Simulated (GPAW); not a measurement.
Crystal: GeW.

```
Ge W
1.0
     0.00000    2.57761    2.57761
     2.57761    0.00000    2.57761
     2.57761    2.57761    0.00000
Ge W
1 1
Direct
  0.50000 0.50000 0.50000
  0.00000 0.00000 0.00000
```

The cell was built by a generator and needn't be a form met in nature.

Program: GPAW 26.7.0. Alike in all runs: task single point; level PBE+U; potentials or basis GPAW PAW data sets (gpaw-data 1.2.1), pw; no spin polarisation; cell as given; k mesh 9 × 9 × 9; cutoff (eV) 600; smearing fermi-dirac 0.05 eV.

**Question.** Order these runs on this cell by their pressure, lowest first.
A. U W d U = 8 eV
B. U W d U = 2 eV
C. U W d U = 6 eV

**Answer.** B (1.0 GPa), C (7.0 GPa), A (35.1 GPa).

Caveats: U without spin polarisation on a metal has little footing; the U is typed as a test and isn't derived for this compound; the pressure on the cell as given is tens of GPa (some runs).

Time and hardware: 3 timed runs behind this (PBE+U single point; inputs of 2 atoms) needed 19 to 43 s of wall time each, on one thread of Arm Neoverse V1. The hosts were shared with other jobs, which can slow a run.
